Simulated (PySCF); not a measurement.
**Solver options tried on Al⁻ (triplet)**

Do solver options change the result for Al⁻ (triplet), or only the number of cycles?

Computed with PySCF 2.14.0. Level: method and basis as typed in the scripts.

**1. The atom**

Al⁻ (triplet): 1 atom, charge -1, spin multiplicity 3.

**2. Base script**

Contents of input.py:

```python
from pyscf import gto, scf, mp

mol = gto.M(
    atom='Al 0 0 0',
    basis='cc-pcvtz',
    charge=-1,
    spin=2,
    symmetry=True,
    verbose=4,
)
mf = scf.UHF(mol)
mf = mf.density_fit(auxbasis='def2-universal-jkfit')
mf.kernel()
mp.MP2(mf).kernel()
mf.dip_moment()
print('orbital energies (hartree):', [e[max(0, n-3):n+3].round(4) for e, n in zip(mf.mo_energy, mol.nelec)])
```

The run is started by

```
$ OMP_NUM_THREADS=1 python input.py
```

The log of this run is left out.

It gives: E(SCF) = -241.865759 Eh, 8 cycles, E(MP2) − E(SCF) = -0.37345 Eh, ⟨S²⟩ = 2.002.

The triplet is typed in the script; nothing here shows that it is the ground state.

**3. Point-group symmetry off**

Run 1 changes point-group symmetry: on → off.

Edit input.py of step 2 so:

```diff
@@ -7,3 +7,2 @@
     spin=2,
-    symmetry=True,
     verbose=4,
```

The run is started by

```
$ OMP_NUM_THREADS=1 python input.py
```

Output:

```text
PySCF version 2.14.0

[INPUT] verbose = 4
[INPUT] num. atoms = 1
[INPUT] num. electrons = 14
[INPUT] charge = -1
[INPUT] spin (= nelec alpha-beta = 2S) = 2
[INPUT] symmetry False subgroup None
[INPUT] Mole.unit = angstrom
[INPUT] Symbol           X                Y                Z      unit          X                Y                Z       unit  Magmom
[INPUT]  1 Al     0.000000000000   0.000000000000   0.000000000000 AA    0.000000000000   0.000000000000   0.000000000000 Bohr   0.0

nuclear repulsion = 0
number of shells = 16
number of NR pGTOs = 84
number of NR cGTOs = 59
basis = cc-pcvtz
ecp = {}

******** <class 'pyscf.df.df_jk.DFUHF'> ********
method = DFUHF
initial guess = minao
damping factor = 0
level_shift factor = 0
DIIS = <class 'pyscf.scf.diis.CDIIS'>
diis_start_cycle = 1
diis_space = 8
diis_damp = 0
SCF conv_tol = 1e-09
SCF conv_tol_grad = None
SCF max_cycles = 50
direct_scf = False
number electrons alpha = 8  beta = 6
Set gradient conv threshold to 3.16228e-05
******** <class 'pyscf.df.df.DF'> ********
auxbasis = def2-universal-jkfit
init E= -241.751540355503

[... the frontier-level lines of each cycle are left out ...]

cycle= 1 E= -241.859900267266  delta_E= -0.108  |g|= 0.0679  |ddm|= 0.916
cycle= 2 E= -241.867516662619  delta_E= -0.00762  |g|= 0.0244  |ddm|= 0.275
cycle= 3 E= -241.868885063465  delta_E= -0.00137  |g|= 0.00836  |ddm|= 0.109
cycle= 4 E= -241.869061765267  delta_E= -0.000177  |g|= 0.0021  |ddm|= 0.0371
cycle= 5 E= -241.869071630759  delta_E= -9.87e-06  |g|= 0.000633  |ddm|= 0.00796
cycle= 6 E= -241.869072640582  delta_E= -1.01e-06  |g|= 0.000215  |ddm|= 0.00334
cycle= 7 E= -241.869072791223  delta_E= -1.51e-07  |g|= 4.69e-05  |ddm|= 0.00174
cycle= 8 E= -241.869072799141  delta_E= -7.92e-09  |g|= 1.13e-05  |ddm|= 0.000414
cycle= 9 E= -241.869072799533  delta_E= -3.92e-10  |g|= 8.72e-07  |ddm|= 8.92e-05
Extra cycle  E= -241.869072799534  delta_E= -1.17e-12  |g|= 3.05e-07  |ddm|= 2.24e-06
converged SCF energy = -241.869072799534  <S^2> = 2.0199899  2S+1 = 3.0132971

******** <class 'pyscf.mp.dfump2.DFUMP2'> ********
nocc = (np.int64(8), np.int64(6)), nmo = (59, 59)
E(DFUMP2) = -242.240710237961  E_corr = -0.371637438426753
E(SCS-DFUMP2) = -242.218255073644  E_corr = -0.349182274109566
E_corr(same-spin) = -0.111672290772158
E_corr(oppo-spin) = -0.259965147654595

WARN: System has nonzero charge -1; the dipole moment is origin-dependent.
Location of origin: [0. 0. 0.]

Dipole moment(X, Y, Z, Debye): -0.00000,  0.00000,  0.00000
orbital energies (hartree): [array([-0.2253, -0.0059, -0.0059,  0.2116,  0.3613,  0.4344]), array([-2.9696, -2.9696, -0.1215,  0.2281,  0.2637,  0.2637])]
```

Wall time 1.1 s (1 thread of Arm Neoverse V1, shared host).

Outcome: E(SCF) = -241.869073 Eh (-0.0902 eV from the base), 9 cycles, E(MP2) − E(SCF) = -0.37164 Eh, ⟨S²⟩ = 2.020.

**4. DIIS space 12**

Run 2 changes DIIS space: default → 12.

Edit input.py of step 2 so:

```diff
@@ -12,2 +12,3 @@
 mf = mf.density_fit(auxbasis='def2-universal-jkfit')
+mf.diis_space = 12
 mf.kernel()
```

The run is started by

```
$ OMP_NUM_THREADS=1 python input.py
```

Output, cut to the lines that bear on the results:

```text
[lines on the frontier levels of each cycle are left out]
[... 7 set-up lines left out, the same as in an earlier log ...]
[INPUT] symmetry True subgroup None
[... 5 set-up lines left out, the same as in an earlier log ...]
point group symmetry = SO3
symmetry origin: [0. 0. 0.]
symmetry axis x: [1. 0. 0.]
symmetry axis y: [0. 1. 0.]
symmetry axis z: [0. 0. 1.]
num. orbitals of irrep s+0 = 7
num. orbitals of irrep p-1 = 6
num. orbitals of irrep p+0 = 6
num. orbitals of irrep p+1 = 6
num. orbitals of irrep d-2 = 4
num. orbitals of irrep d-1 = 4
num. orbitals of irrep d+0 = 4
num. orbitals of irrep d+1 = 4
num. orbitals of irrep d+2 = 4
num. orbitals of irrep f-3 = 2
num. orbitals of irrep f-2 = 2
num. orbitals of irrep f-1 = 2
num. orbitals of irrep f+0 = 2
num. orbitals of irrep f+1 = 2
num. orbitals of irrep f+2 = 2
num. orbitals of irrep f+3 = 2
[... 6 set-up lines left out, the same as in an earlier log ...]
******** <class 'pyscf.df.df_jk.DFSymAdaptedUHF'> ********
method = DFSymAdaptedUHF
[... 5 set-up lines left out, the same as in an earlier log ...]
diis_space = 12
[... 6 set-up lines left out, the same as in an earlier log ...]
Freeze 0 electrons in irreps []
    14 free electrons in irreps s+0 p-1 p+0 p+1 d-2 d-1 d+0 d+1 d+2 f-3 f-2 f-1 f+0 f+1 f+2 f+3
[... 3 set-up lines left out, the same as in an earlier log ...]
init E= -241.751540355503

cycle= 1 E= -241.859900267266  delta_E= -0.108  |g|= 0.0578  |ddm|= 0.916
cycle= 2 E= -241.865036004252  delta_E= -0.00514  |g|= 0.0176  |ddm|= 0.271
cycle= 3 E= -241.865690708843  delta_E= -0.000655  |g|= 0.00522  |ddm|= 0.0983
cycle= 4 E= -241.865755814647  delta_E= -6.51e-05  |g|= 0.00105  |ddm|= 0.0327
cycle= 5 E= -241.865758236726  delta_E= -2.42e-06  |g|= 0.000354  |ddm|= 0.00489
cycle= 6 E= -241.865758611548  delta_E= -3.75e-07  |g|= 0.000145  |ddm|= 0.00221
cycle= 7 E= -241.865758688401  delta_E= -7.69e-08  |g|= 1.5e-05  |ddm|= 0.00143
cycle= 8 E= -241.865758689024  delta_E= -6.23e-10  |g|= 8.4e-07  |ddm|= 0.000145
Extra cycle  E= -241.865758689025  delta_E= -8.53e-13  |g|= 2.58e-07  |ddm|= 4.24e-06
converged SCF energy = -241.865758689025  <S^2> = 2.0023541  2S+1 = 3.001569

******** <class 'pyscf.mp.dfump2.DFUMP2'> ********
nocc = (np.int64(8), np.int64(6)), nmo = (59, 59)
E(DFUMP2) = -242.239203853188  E_corr = -0.373445164163683
E(SCS-DFUMP2) = -242.216796173925  E_corr = -0.351037484900677
E_corr(same-spin) = -0.11203466780278
E_corr(oppo-spin) = -0.261410496360903

WARN: System has nonzero charge -1; the dipole moment is origin-dependent.
Location of origin: [0. 0. 0.]

Dipole moment(X, Y, Z, Debye):  0.00000,  0.00000,  0.00000
orbital energies (hartree): [array([-0.2235, -0.0027, -0.0027,  0.2054,  0.3607,  0.4361]), array([-2.9704, -2.9704, -0.121 ,  0.2339,  0.2608,  0.2608])]
```

Wall time 0.91 s (1 thread of Arm Neoverse V1, shared host).

Outcome: E(SCF) = -241.865759 Eh (no change), 8 cycles, E(MP2) − E(SCF) = -0.37345 Eh, ⟨S²⟩ = 2.002.

**5. Side by side**

| run | E(SCF) (hartree) | from base (eV) | cycles | gap, α spin (eV) | after the SCF |
| --- | --- | --- | --- | --- | --- |
| base | -241.865759 | 0 | 8 | 5.66 | MP2 correlation -10.162 eV |
| point-group symmetry off | -241.869073 | -0.0902 | 9 | 5.92 | MP2 correlation -10.113 eV |
| DIIS space 12 | -241.865759 | 0.0000 | 8 | 5.66 | MP2 correlation -10.162 eV |

Wall time on 1 thread of Arm Neoverse V1, shared host, start-up included: base 0.81 s; point-group symmetry off 1.1 s; DIIS space 12 0.91 s.

Distance from each run's final energy (log10 hartree) by cycle:

| run | cycle 1 | cycle 2 | cycle 3 | cycle 5 | cycle 8 | cycle 12 |
| --- | --- | --- | --- | --- | --- | --- |
| base | -2.2 | -3.1 | -4.2 | -6.3 | < -11 | done |
| point-group symmetry off | -2.0 | -2.8 | -3.7 | -5.9 | -9.4 | done |
| DIIS space 12 | -2.2 | -3.1 | -4.2 | -6.3 | < -11 | done |

In words: With DIIS space 12 the SCF ends at the base energy. The cycles with DIIS space 12 repeat those of the base digit for digit, so the setting never acted.
